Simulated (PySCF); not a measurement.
# InHCl2 (SMILES [Cl][InH][Cl]): levels of theory compared

We compute a comparison of 4 runs (MP2/STO-3G, MP2/def2-SVP, MP2/def2-TZVP, MP2/def2-TZVPP) of InHCl2. Input form: a Python script.

Program for the calculation: PySCF 2.14.0.

**1. Starting point**

InHCl2: 4 atoms, total charge 0, spin state singlet. As SMILES, `[Cl][InH][Cl]`. The coordinates come from a PBE0-D4/def2-TZVP relaxation.

Bond lengths: Cl1–In2 2.312 Å, In2–Cl3 2.312 Å, In2–H4 1.694 Å. Angles: Cl1–In2–Cl3 111.9°, Cl1–In2–H4 124.1°, Cl3–In2–H4 124.1°.

**2. The energy at MP2/STO-3G (run 1)**

Contents of calc.py:

```python
from pyscf import gto, mp

mol = gto.M(
    atom='''
Cl    -3.415302     1.339438    -1.875742
In     0.282892     0.249822     0.180658
Cl     1.016673    -4.055352     0.037417
H      2.220806     2.351953     1.619306
''',
    charge=0,
    verbose=3,
    max_memory=1860,
    unit='bohr',
    basis='sto-3g',
)

hf = mol.RHF()
hf.conv_tol = 1e-10
hf.kernel()
if not hf.converged:
    hf = hf.newton().run(hf.mo_coeff, hf.mo_occ)

pt = mp.MP2(hf, frozen=28).run()
etot = pt.e_tot
print(f'total energy: {etot:.8f} hartree')
```

The run is started by

```
$ OMP_NUM_THREADS=1 python calc.py
```

The log of the run:

```text
converged SCF energy = -6592.79522860108
E(RMP2) = -6592.82442772377  E_corr = -0.0291991226964366
E(SCS-RMP2) = -6592.82737856599  E_corr = -0.0321499649110207
total energy: -6592.82442772 hartree
```

It took 1 s on 1 thread of Arm Neoverse V1, shared host; peak memory 0.12 GiB.

**3. A single-point energy at MP2/def2-SVP (core potential) (run 2)**

Contents of input.py:

```python
from pyscf import gto, mp

mol = gto.Mole()
mol.atom = [
    ('Cl', (-1.807300, 0.708800, -0.992600)),
    ('In', (0.149700, 0.132200, 0.095600)),
    ('Cl', (0.538000, -2.146000, 0.019800)),
    ('H', (1.175200, 1.244600, 0.856900)),
]
mol.verbose = 3
mol.max_memory = 1860
mol.basis = 'def2-svp'
mol.ecp = {'In': 'def2-svp'}
mol.spin = 0
mol.charge = 0
mol.build()

mf = mol.RHF()
mf.conv_tol = 1e-10
mf.kernel()
if not mf.converged:
    mf = mf.newton().run(mf.mo_coeff, mf.mo_occ)

pt = mp.MP2(mf, frozen=14).run()
e_tot = pt.e_tot
print(f'total energy: {e_tot:.8f} hartree')
```

The run is started by

```
$ OMP_NUM_THREADS=1 python input.py
```

The log of the run:

```text
converged SCF energy = -1108.59946294448
E(RMP2) = -1108.94360779  E_corr = -0.344144845519718
E(SCS-RMP2) = -1108.93332353978  E_corr = -0.333860595298593
total energy: -1108.94360779 hartree
```

Wall time 1.3 s (1 thread of Arm Neoverse V1, shared host); peak memory 0.15 GiB.

Run 3 isn't shown in full; the table further down has it.

**4. A single-point energy at MP2/def2-TZVPP (core potential) (run 4)**

Contents of job.py:

```python
from pyscf import gto, mp

mol = gto.M(
    atom=[
    ('Cl', (-1.807300, 0.708800, -0.992600)),
    ('In', (0.149700, 0.132200, 0.095600)),
    ('Cl', (0.538000, -2.146000, 0.019800)),
    ('H', (1.175200, 1.244600, 0.856900)),
],
    verbose=4,
    ecp={'In': 'def2-svp'},
    max_memory=1860,
    charge=0,
    basis='def2-tzvpp',
)

mf = mol.RHF()
mf.conv_tol = 1e-10
mf.kernel()
if not mf.converged:
    mf = mf.newton().run(mf.mo_coeff, mf.mo_occ)

pt = mp.MP2(mf, frozen=14).run()
e_final = pt.e_tot
print('E(%s) = %.9f' % ('MP2', e_final))
```

The run is started by

```
$ OMP_NUM_THREADS=1 python job.py
```

The log of the run:

```text
PySCF version 2.14.0

[INPUT] num. atoms = 4
[INPUT] num. electrons = 56
[INPUT] charge = 0
[INPUT] spin (= nelec alpha-beta = 2S) = 0
[INPUT] symmetry False subgroup None
[INPUT] Mole.unit = angstrom
[INPUT] Symbol           X                Y                Z      unit          X                Y                Z       unit  Magmom
[INPUT]  1 Cl    -1.807300000000   0.708800000000  -0.992600000000 AA   -3.415302024926   1.339437877092  -1.875742151243 Bohr   0.0
[INPUT]  2 In     0.149700000000   0.132200000000   0.095600000000 AA    0.282892000847   0.249821793668   0.180657817508 Bohr   0.0
[INPUT]  3 Cl     0.538000000000  -2.146000000000   0.019800000000 AA    1.016672655016  -4.055352263317   0.037416577266 Bohr   0.0
[INPUT]  4 H      1.175200000000   1.244600000000   0.856900000000 AA    2.220806141589   2.351953134634   1.619306316140 Bohr   0.0

nuclear repulsion = 214.953731285828
number of shells = 50
number of NR pGTOs = 233
number of NR cGTOs = 148
basis = def2-tzvpp
ecp = {'In': 'def2-svp'}

******** <class 'pyscf.scf.hf.RHF'> ********
method = RHF
initial guess = minao
damping factor = 0
level_shift factor = 0
DIIS = <class 'pyscf.scf.diis.CDIIS'>
diis_start_cycle = 1
diis_space = 8
diis_damp = 0
SCF conv_tol = 1e-10
SCF conv_tol_grad = None
SCF max_cycles = 50
direct_scf = True
direct_scf_tol = 1e-13
Set gradient conv threshold to 1e-05
Initial guess from minao.
init E= -1075.58376010769
  HOMO = -0.685738270727996  LUMO = -0.383498474356687  gap/eV = 8.22436
cycle= 1 E= -1108.56872155201  delta_E=  -33  |g|= 1.72  |ddm|=   47
  HOMO = -0.381303537758246  LUMO = 0.0598404766815773  gap/eV = 12.00414
cycle= 2 E= -1108.8399438953  delta_E= -0.271  |g|= 0.788  |ddm|= 4.37
  HOMO = -0.43868265772057  LUMO = 0.0157277730255795  gap/eV = 12.36514
cycle= 3 E= -1108.9218502396  delta_E= -0.0819  |g|= 0.113  |ddm|= 1.02
  HOMO = -0.443877483198741  LUMO = 0.0207896894074271  gap/eV = 12.64424
cycle= 4 E= -1108.92430004004  delta_E= -0.00245  |g|= 0.0179  |ddm|= 0.218
  HOMO = -0.442800769324125  LUMO = 0.0198685970897537  gap/eV = 12.58987
cycle= 5 E= -1108.92440131535  delta_E= -0.000101  |g|= 0.00533  |ddm|= 0.0314
  HOMO = -0.443327023543155  LUMO = 0.0198497283243024  gap/eV = 12.60368
cycle= 6 E= -1108.92441896545  delta_E= -1.77e-05  |g|= 0.000623  |ddm|= 0.0212
  HOMO = -0.44337427152661  LUMO = 0.0198411487779864  gap/eV = 12.60473
cycle= 7 E= -1108.9244192345  delta_E= -2.69e-07  |g|= 0.000199  |ddm|= 0.00181
  HOMO = -0.44333926917936  LUMO = 0.0198481558385051  gap/eV = 12.60397
cycle= 8 E= -1108.92441925918  delta_E= -2.47e-08  |g|= 7.9e-05  |ddm|= 0.000381
  HOMO = -0.44333902007625  LUMO = 0.0198491176275136  gap/eV = 12.60399
cycle= 9 E= -1108.92441926371  delta_E= -4.52e-09  |g|= 1.95e-05  |ddm|= 0.000187
  HOMO = -0.443339506131421  LUMO = 0.019848930326707  gap/eV = 12.60400
cycle= 10 E= -1108.92441926405  delta_E= -3.44e-10  |g|= 4.63e-06  |ddm|= 5.39e-05
  HOMO = -0.443338950054711  LUMO = 0.0198490795290247  gap/eV = 12.60399
cycle= 11 E= -1108.92441926406  delta_E= -1e-11  |g|= 1.05e-06  |ddm|= 1.09e-05
  HOMO = -0.443338886147408  LUMO = 0.0198490532120751  gap/eV = 12.60399
Extra cycle  E= -1108.92441926406  delta_E= -3.64e-12  |g|= 4.09e-07  |ddm|= 1.55e-06
converged SCF energy = -1108.92441926406

******** <class 'pyscf.mp.mp2.RMP2'> ********
nocc = 14, nmo = 134
frozen orbitals 14
E(RMP2) = -1109.57832373948  E_corr = -0.653904475416543
E(SCS-RMP2) = -1109.54476290881  E_corr = -0.620343644748974
E_corr(same-spin) = -0.189625068174088
E_corr(oppo-spin) = -0.464279407242454
E(MP2) = -1109.578323739
```

Run time: 9.3 s. Hardware: 1 thread of Arm Neoverse V1, shared host; peak memory 0.73 GiB.

**5. All runs side by side**

```
run                            level  frozen core orbitals  core potential   energy (Eh)  dipole moment (D) of the reference  HOMO energy (eV)  LUMO energy (eV)  wall time
  1                       MP2/STO-3G                    28               –  -6592.824428                                3.53             -9.64              4.48        1 s
  2    MP2/def2-SVP (core potential)                    14        def2-svp  -1108.943608                                2.78            -11.93              0.79      1.3 s
  3   MP2/def2-TZVP (core potential)                    14        def2-svp  -1109.567727                                2.76            -12.07              0.54      6.6 s
  4  MP2/def2-TZVPP (core potential)                    14        def2-svp  -1109.578324                                2.76            -12.06              0.54      9.3 s
```

**6. Results**

| quantity | value |
| --- | --- |
| run 4: total energy | -1109.57832 Eh |
| run 4: dipole moment (Hartree–Fock density) | 2.76 D |
| run 4: HOMO energy (Hartree–Fock orbitals) | -12.06 eV |
| run 4: LUMO energy (Hartree–Fock orbitals) | 0.54 eV |
| run 4: HOMO–LUMO gap (Hartree–Fock orbitals) | 12.60 eV |
| run 4: correlation energy (14 core orbitals frozen) | -653.9 mEh |

Some runs of one species differ in core potentials or relativity; totals across that change don't compare. In run 1 the basis is minimal, so the values are rough. In run 1 relativity is left out where basis or elements ask for it. All runs together took 18 s, the longest 9.3 s.
